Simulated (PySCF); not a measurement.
# InGa (triplet): the SCF solver's settings

The same problem is solved with other solver options, one edit a run.

Program: PySCF 2.14.0. Level of theory: each script names its method and basis. These are calculated values, not measurements.

2 further runs of the same task are left out: 2 for a known fault of the program.

**1. The starting structure**

InGa (triplet): 2 atoms, charge 0, spin multiplicity 3.

Bond lengths: In1–Ga2 2.465 Å.

**2. The base run**

Contents of input.py:

```python
from pyscf import gto, scf

mol = gto.M(
    atom='In 0 0 0; Ga 0 0 2.465',
    basis='sbkjc',
    ecp={'In': 'sbkjc', 'Ga': 'sbkjc'},
    charge=0,
    spin=2,
    verbose=4,
)
mf = scf.UHF(mol)
mf.kernel()
mf.stability(internal=True, external=True)
mf.dip_moment()
print('orbital energies (hartree):', [e[max(0, n-3):n+3].round(4) for e, n in zip(mf.mo_energy, mol.nelec)])
```

Run with:

```
> OMP_NUM_THREADS=1 python input.py
```

Its log is not repeated here.

Base result: E(SCF) = -445.377445 Eh, ⟨S²⟩ = 2.128, μ = 0.86 D, internal unstable; real -> complex stable; UHF/UKS -> GHF/GKS unstable.

The bond length is a typed value, not an optimised one. A lower solution of the same kind exists, so this energy is an upper bound. The triplet is typed in the script; nothing here shows that it is the ground state.

**3. Second-order solver on**

Edit 1 changes second-order solver: off → on.

input.py, as its differences from that of step 2:

```diff
@@ -11,2 +11,3 @@
 mf = scf.UHF(mol)
+mf = mf.newton()
 mf.kernel()
```

Run with:

```
> OMP_NUM_THREADS=1 python input.py
```

What it wrote:

```text
PySCF version 2.14.0

[INPUT] verbose = 4
[INPUT] num. atoms = 2
[INPUT] num. electrons = 42
[INPUT] charge = 0
[INPUT] spin (= nelec alpha-beta = 2S) = 2
[INPUT] symmetry False subgroup None
[INPUT] Mole.unit = angstrom
[INPUT] Symbol           X                Y                Z      unit          X                Y                Z       unit  Magmom
[INPUT]  1 In     0.000000000000   0.000000000000   0.000000000000 AA    0.000000000000   0.000000000000   0.000000000000 Bohr   0.0
[INPUT]  2 Ga     0.000000000000   0.000000000000   2.465000000000 AA    0.000000000000   0.000000000000   4.658174897053 Bohr   0.0

nuclear repulsion = 94.6722718116511
number of shells = 22
number of NR pGTOs = 119
number of NR cGTOs = 62
basis = sbkjc
ecp = {'In': 'sbkjc', 'Ga': 'sbkjc'}

******** <class 'pyscf.soscf.newton_ah.SecondOrderUHF'> ********
method = SecondOrderUHF
initial guess = minao
damping factor = 0
level_shift factor = 0
DIIS = <class 'pyscf.scf.diis.CDIIS'>
diis_start_cycle = 1
diis_space = 8
diis_damp = 0
SCF conv_tol = 1e-09
SCF conv_tol_grad = None
SCF max_cycles = 50
direct_scf = True
direct_scf_tol = 1e-13
number electrons alpha = 22  beta = 20
******** <class 'pyscf.scf.uhf.UHF'> Newton solver flags ********
SCF tol = 1e-09
conv_tol_grad = None
max. SCF cycles = 50
direct_scf = True
direct_scf_tol = 1e-13
max_cycle_inner = 12
max_stepsize = 0.05
ah_start_tol = 1e+09
ah_level_shift = 0
ah_conv_tol = 1e-12
ah_lindep = 1e-14
ah_start_cycle = 1
ah_max_cycle = 40
ah_grad_trust_region = 2.5
kf_interval = 4
kf_trust_region = 5
canonicalization = True
Set conv_tol_grad to 3.16228e-05

[... the frontier-level lines of each cycle are left out ...]

Initial guess E= -396.356647989415  |g|= 11.1432
macro= 0  E= -431.655732325758  delta_E= -35.2991  |g|= 7.50564  3 KF 15 JK
macro= 1  E= -439.758240830647  delta_E= -8.10251  |g|= 2.66697  3 KF 15 JK
macro= 2  E= -442.203855757113  delta_E= -2.44561  |g|= 0.621536  3 KF 15 JK
macro= 3  E= -442.827506386928  delta_E= -0.623651  |g|= 0.668823  2 KF 14 JK
macro= 4  E= -443.703128528462  delta_E= -0.875622  |g|= 0.553883  3 KF 16 JK
macro= 5  E= -444.664894312671  delta_E= -0.961766  |g|= 0.265478  3 KF 17 JK
macro= 6  E= -445.103453261312  delta_E= -0.438559  |g|= 0.410882  3 KF 16 JK
macro= 7  E= -445.320067674588  delta_E= -0.216614  |g|= 0.211834  3 KF 13 JK
macro= 8  E= -445.377486832938  delta_E= -0.0574192  |g|= 0.00677019  4 KF 25 JK
macro= 9  E= -445.377310684564  delta_E= 0.000176148  |g|= 0.0113714  3 KF 14 JK
macro= 10  E= -445.37843429446  delta_E= -0.00112361  |g|= 0.000200509  4 KF 33 JK
macro= 11  E= -445.378434329743  delta_E= -3.52832e-08  |g|= 1.61504e-05  3 KF 27 JK
macro= 12  E= -445.378434329743  delta_E= -2.27374e-13  |g|= 1.22292e-05  1 KF 2 JK
Canonicalize SCF orbitals
macro X = 13  E=-445.378434329743  |g|= 1.22292e-05  total 39 KF 236 JK
converged SCF energy = -445.378434329743  <S^2> = 2.0733647  2S+1 = 3.0485175
uhf_internal: lowest eigs of H = [3.97239482e-06 9.18206809e-03 2.70767974e-02]
<class 'pyscf.soscf.newton_ah.SecondOrderUHF'> wavefunction is stable in the internal stability analysis
uhf_real2complex: lowest eigs of H = [0.00913199 0.01326887 0.06307805]
<class 'pyscf.soscf.newton_ah.SecondOrderUHF'> wavefunction is stable in the real -> complex stability analysis
uhf_external: lowest eigs of H = [-6.13481978e-03  5.58970182e-05  7.68110843e-04]
<class 'pyscf.soscf.newton_ah.SecondOrderUHF'> wavefunction has an UHF/UKS -> GHF/GKS instability
Dipole moment(X, Y, Z, Debye):  1.01428,  0.10638, -0.54747
orbital energies (hartree): [array([-0.362 , -0.2288, -0.2241, -0.0006,  0.0581,  0.0745]), array([-1.0054, -0.4703, -0.3017,  0.0135,  0.0392,  0.0458])]
```

Wall time 7.8 s (1 thread of Arm Neoverse V1, shared host).

Outcome: E(SCF) = -445.378434 Eh (-0.0269 eV from the base), 13 macro-iterations, ⟨S²⟩ = 2.073, μ = 1.16 D, internal stable; real -> complex stable; UHF/UKS -> GHF/GKS unstable.

**4. Point-group symmetry on**

Edit 2 changes point-group symmetry: off → on.

input.py, as its differences from that of step 2:

```diff
@@ -8,2 +8,3 @@
     spin=2,
+    symmetry=True,
     verbose=4,
```

Run with:

```
> OMP_NUM_THREADS=1 python input.py
```

What it wrote:

```text
[lines on the frontier levels of each cycle are left out]
[... 7 set-up lines left out, the same as in an earlier log ...]
[INPUT] symmetry True subgroup None
[... 6 set-up lines left out, the same as in an earlier log ...]
point group symmetry = Coov
symmetry origin: [0.         0.         1.80504277]
symmetry axis x: [1. 0. 0.]
symmetry axis y: [0. 1. 0.]
symmetry axis z: [0. 0. 1.]
num. orbitals of irrep A1 = 22
num. orbitals of irrep E1x = 14
num. orbitals of irrep E1y = 14
num. orbitals of irrep E2x = 6
num. orbitals of irrep E2y = 6
[... 6 set-up lines left out, the same as in an earlier log ...]
******** <class 'pyscf.scf.uhf_symm.SymAdaptedUHF'> ********
method = SymAdaptedUHF
[... 13 set-up lines left out, the same as in an earlier log ...]
Freeze 0 electrons in irreps []
    42 free electrons in irreps A1 E1x E1y E2x E2y
Set gradient conv threshold to 3.16228e-05
init E= -405.977094247405

cycle= 1 E= -396.356647989415  delta_E= 9.62  |g|= 11.1  |ddm|= 15.6
cycle= 2 E= -353.13932911048  delta_E= 43.2  |g|= 17.9  |ddm|= 17.8

cycle= 3 E= -436.502017836505  delta_E= -83.4  |g|= 6.85  |ddm|= 8.12
cycle= 4 E= -442.516233202139  delta_E= -6.01  |g|= 3.08  |ddm|=  5.3
cycle= 5 E= -444.985664386085  delta_E= -2.47  |g|= 0.896  |ddm|= 2.81
cycle= 6 E= -445.268663158378  delta_E= -0.283  |g|= 0.389  |ddm|= 1.17
cycle= 7 E= -445.371545806188  delta_E= -0.103  |g|= 0.0567  |ddm|= 0.501
cycle= 8 E= -445.376268813717  delta_E= -0.00472  |g|= 0.0178  |ddm|= 0.154
cycle= 9 E= -445.376870248061  delta_E= -0.000601  |g|= 0.00651  |ddm|= 0.0588
cycle= 10 E= -445.377003603781  delta_E= -0.000133  |g|= 0.00331  |ddm|= 0.0234
[... 5 lines of further cycles left out ...]
cycle= 16 E= -445.377425164051  delta_E= -0.000121  |g|= 0.00173  |ddm|= 0.138
cycle= 17 E= -445.377342546149  delta_E= 8.26e-05  |g|= 0.00163  |ddm|= 0.118
cycle= 18 E= -445.377439266879  delta_E= -9.67e-05  |g|= 0.000399  |ddm|= 0.0708
cycle= 19 E= -445.37744456489  delta_E= -5.3e-06  |g|= 0.000122  |ddm|= 0.0188
cycle= 20 E= -445.377444553644  delta_E= 1.12e-08  |g|= 9.61e-05  |ddm|= 0.00247
cycle= 21 E= -445.377444694943  delta_E= -1.41e-07  |g|= 4.39e-05  |ddm|= 0.00258
cycle= 22 E= -445.377444592871  delta_E= 1.02e-07  |g|= 7.71e-05  |ddm|= 0.00273
cycle= 23 E= -445.37744469661  delta_E= -1.04e-07  |g|= 2.96e-05  |ddm|= 0.00385
cycle= 24 E= -445.377444714791  delta_E= -1.82e-08  |g|= 2.58e-06  |ddm|= 0.001
cycle= 25 E= -445.377444714496  delta_E= 2.94e-10  |g|= 4.16e-06  |ddm|= 0.000224
Extra cycle  E= -445.377444714554  delta_E= -5.81e-11  |g|= 3.02e-06  |ddm|= 1.12e-05
converged SCF energy = -445.377444714554  <S^2> = 2.1275404  2S+1 = 3.083855
uhf_internal: lowest eigs of H = [0.03739019 0.13838128 0.35821073]
<class 'pyscf.scf.uhf_symm.SymAdaptedUHF'> wavefunction is stable in the internal stability analysis
uhf_real2complex: lowest eigs of H = [0.10833751 0.14695844 0.16463626]
<class 'pyscf.scf.uhf_symm.SymAdaptedUHF'> wavefunction is stable in the real -> complex stability analysis
uhf_external: lowest eigs of H = [-9.76973306e-07  4.64416051e-03  1.07023179e-01]
<class 'pyscf.scf.uhf_symm.SymAdaptedUHF'> wavefunction is stable in the UHF/UKS -> GHF/GKS stability analysis
Dipole moment(X, Y, Z, Debye):  0.00000,  0.00000, -0.85907
orbital energies (hartree): [array([-0.3499, -0.225 , -0.225 ,  0.0005,  0.0567,  0.0567]), array([-1.0142, -0.4679, -0.3136,  0.0187,  0.0405,  0.0405])]
```

Run time: 3.3 s. Hardware: 1 thread of Arm Neoverse V1, shared host.

Outcome: E(SCF) = -445.377445 Eh (no change), ⟨S²⟩ = 2.128, μ = 0.86 D, internal stable; real -> complex stable; UHF/UKS -> GHF/GKS stable (within the imposed point group only).

With symmetry on, only rotations that keep the point group are tested. A lower solution that breaks the symmetry may exist.

**5. Smearing width 0.01 hartree**

Edit 3 changes smearing width: none → 0.01 hartree; step after the SCF: stability → none.

input.py, as its differences from that of step 2:

```diff
@@ -11,4 +11,4 @@
 mf = scf.UHF(mol)
+mf = scf.addons.smearing_(mf, sigma=0.01, method='fermi')
 mf.kernel()
-mf.stability(internal=True, external=True)
 mf.dip_moment()
```

Run with:

```
> OMP_NUM_THREADS=1 python input.py
```

What it wrote:

```text
[... 20 set-up lines left out, the same as in an earlier log ...]
******** <class 'pyscf.scf.smearing.SmearingUHF'> ********
method = SmearingUHF
[... 14 set-up lines left out, the same as in an earlier log ...]
init E= -405.977094247405
    sigma = 0.01  Optimized mu = 0.22286100439  entropy = 0.0643378457583
    Total E(T) = -392.361208501266  Free energy = -392.361851879723  E0 = -392.361530190494
cycle= 1 E= -392.361208501266  delta_E= 13.6  |g|= 21.2  |ddm|= 20.9
    sigma = 0.01  Optimized mu = -2.71560320944  entropy = 3.78236513711
    Total E(T) = -327.178090993182  Free energy = -327.215914644553  E0 = -327.197002818868
cycle= 2 E= -327.178090993182  delta_E= 65.2  |g|= 21.9  |ddm|= 22.7
    sigma = 0.01  Optimized mu = -1.37140519085  entropy = 3.67453730508
    Total E(T) = -435.538747737193  Free energy = -435.575493110244  E0 = -435.557120423719
cycle= 3 E= -435.538747737193  delta_E= -108  |g|= 9.56  |ddm|= 10.9
    sigma = 0.01  Optimized mu = -0.416312378815  entropy = 3.30569378781
    Total E(T) = -438.276828058234  Free energy = -438.309884996112  E0 = -438.293356527173
cycle= 4 E= -438.276828058234  delta_E= -2.74  |g|= 7.05  |ddm|= 6.98
    sigma = 0.01  Optimized mu = -0.185619239912  entropy = 3.81112201905
    Total E(T) = -444.890029809656  Free energy = -444.928141029847  E0 = -444.909085419752
cycle= 5 E= -444.890029809656  delta_E= -6.61  |g|= 1.63  |ddm|= 2.46
    sigma = 0.01  Optimized mu = -0.0573497821791  entropy = 3.34536757569
    Total E(T) = -445.216809316242  Free energy = -445.250262991999  E0 = -445.23353615412
cycle= 6 E= -445.216809316242  delta_E= -0.327  |g|= 0.319  |ddm|= 1.02
    sigma = 0.01  Optimized mu = -0.077890737632  entropy = 0.671903469646
    Total E(T) = -445.314977647789  Free energy = -445.321696682485  E0 = -445.318337165137
cycle= 7 E= -445.314977647789  delta_E= -0.0982  |g|= 0.0637  |ddm|= 0.487
    sigma = 0.01  Optimized mu = -0.0911526812765  entropy = 0.0140826195675
    Total E(T) = -445.328921480795  Free energy = -445.32906230699  E0 = -445.328991893893
cycle= 8 E= -445.328921480795  delta_E= -0.0139  |g|= 0.0147  |ddm|= 0.103
    sigma = 0.01  Optimized mu = -0.0943366827291  entropy = 0.00676769410862
    Total E(T) = -445.329283159537  Free energy = -445.329350836478  E0 = -445.329316998008
cycle= 9 E= -445.329283159537  delta_E= -0.000362  |g|= 0.00596  |ddm|= 0.0569
    sigma = 0.01  Optimized mu = -0.09339057287  entropy = 0.00820185530994
    Total E(T) = -445.329274891544  Free energy = -445.329356910097  E0 = -445.32931590082
cycle= 10 E= -445.329274891544  delta_E= 8.27e-06  |g|= 0.002  |ddm|= 0.00759
    sigma = 0.01  Optimized mu = -0.0937115624674  entropy = 0.00794333756805
    Total E(T) = -445.329278215321  Free energy = -445.329357648697  E0 = -445.329317932009
cycle= 11 E= -445.329278215321  delta_E= -3.32e-06  |g|= 0.000174  |ddm|= 0.00279
    sigma = 0.01  Optimized mu = -0.0937122459591  entropy = 0.00794405647305
    Total E(T) = -445.329278227996  Free energy = -445.329357668561  E0 = -445.329317948279
cycle= 12 E= -445.329278227996  delta_E= -1.27e-08  |g|= 3.51e-05  |ddm|= 0.000549
    sigma = 0.01  Optimized mu = -0.0937160064422  entropy = 0.00793124905521
    Total E(T) = -445.329278357435  Free energy = -445.329357669925  E0 = -445.32931801368
cycle= 13 E= -445.329278357435  delta_E= -1.29e-07  |g|= 1.02e-05  |ddm|= 0.000177
    sigma = 0.01  Optimized mu = -0.0937153344985  entropy = 0.00793455865198
    Total E(T) = -445.329278324369  Free energy = -445.329357669956  E0 = -445.329317997162
cycle= 14 E= -445.329278324369  delta_E= 3.31e-08  |g|= 1.09e-06  |ddm|= 2.29e-05
    sigma = 0.01  Optimized mu = -0.0937152765495  entropy = 0.00793438175127
    Total E(T) = -445.329278326139  Free energy = -445.329357669957  E0 = -445.329317998048
cycle= 15 E= -445.329278326139  delta_E= -1.77e-09  |g|= 2.35e-07  |ddm|= 3.92e-06
    sigma = 0.01  Optimized mu = -0.0937152920923  entropy = 0.00793440129357
    Total E(T) = -445.329278325943  Free energy = -445.329357669956  E0 = -445.32931799795
cycle= 16 E= -445.329278325943  delta_E= 1.96e-10  |g|= 8.23e-08  |ddm|= 8.21e-07
    sigma = 0.01  Optimized mu = -0.0937152926469  entropy = 0.00793440160105
    Total E(T) = -445.329278325941  Free energy = -445.329357669957  E0 = -445.329317997949
Extra cycle  E= -445.329278325941  delta_E= 2.84e-12  |g|= 2.72e-08  |ddm|= 1.22e-07
converged SCF energy = -445.329278325941  <S^2> = -2.1316282e-14  2S+1 = 1
Dipole moment(X, Y, Z, Debye):  0.00000, -0.00000, -0.03464
orbital energies (hartree): [array([-0.3368, -0.1788, -0.0017, -0.0017,  0.1001,  0.1001]), array([-0.9925, -0.5253, -0.3368, -0.1788, -0.0017, -0.0017])]
```

Run time: 1.4 s. Hardware: 1 thread of Arm Neoverse V1, shared host.

Result: E(SCF) = -445.329278 Eh, ⟨S²⟩ = 0.000, μ = 0.03 D.

Smearing with one chemical potential does not keep the typed spin. The energy is that at the smeared occupations, without the entropy term. Smearing with one chemical potential need not keep the typed spin, and ⟨S²⟩ has no meaning at fractional occupations. Both spins end with the same levels: the smearing has lost the typed open shell.

(Part 1 of 2 ends here.)
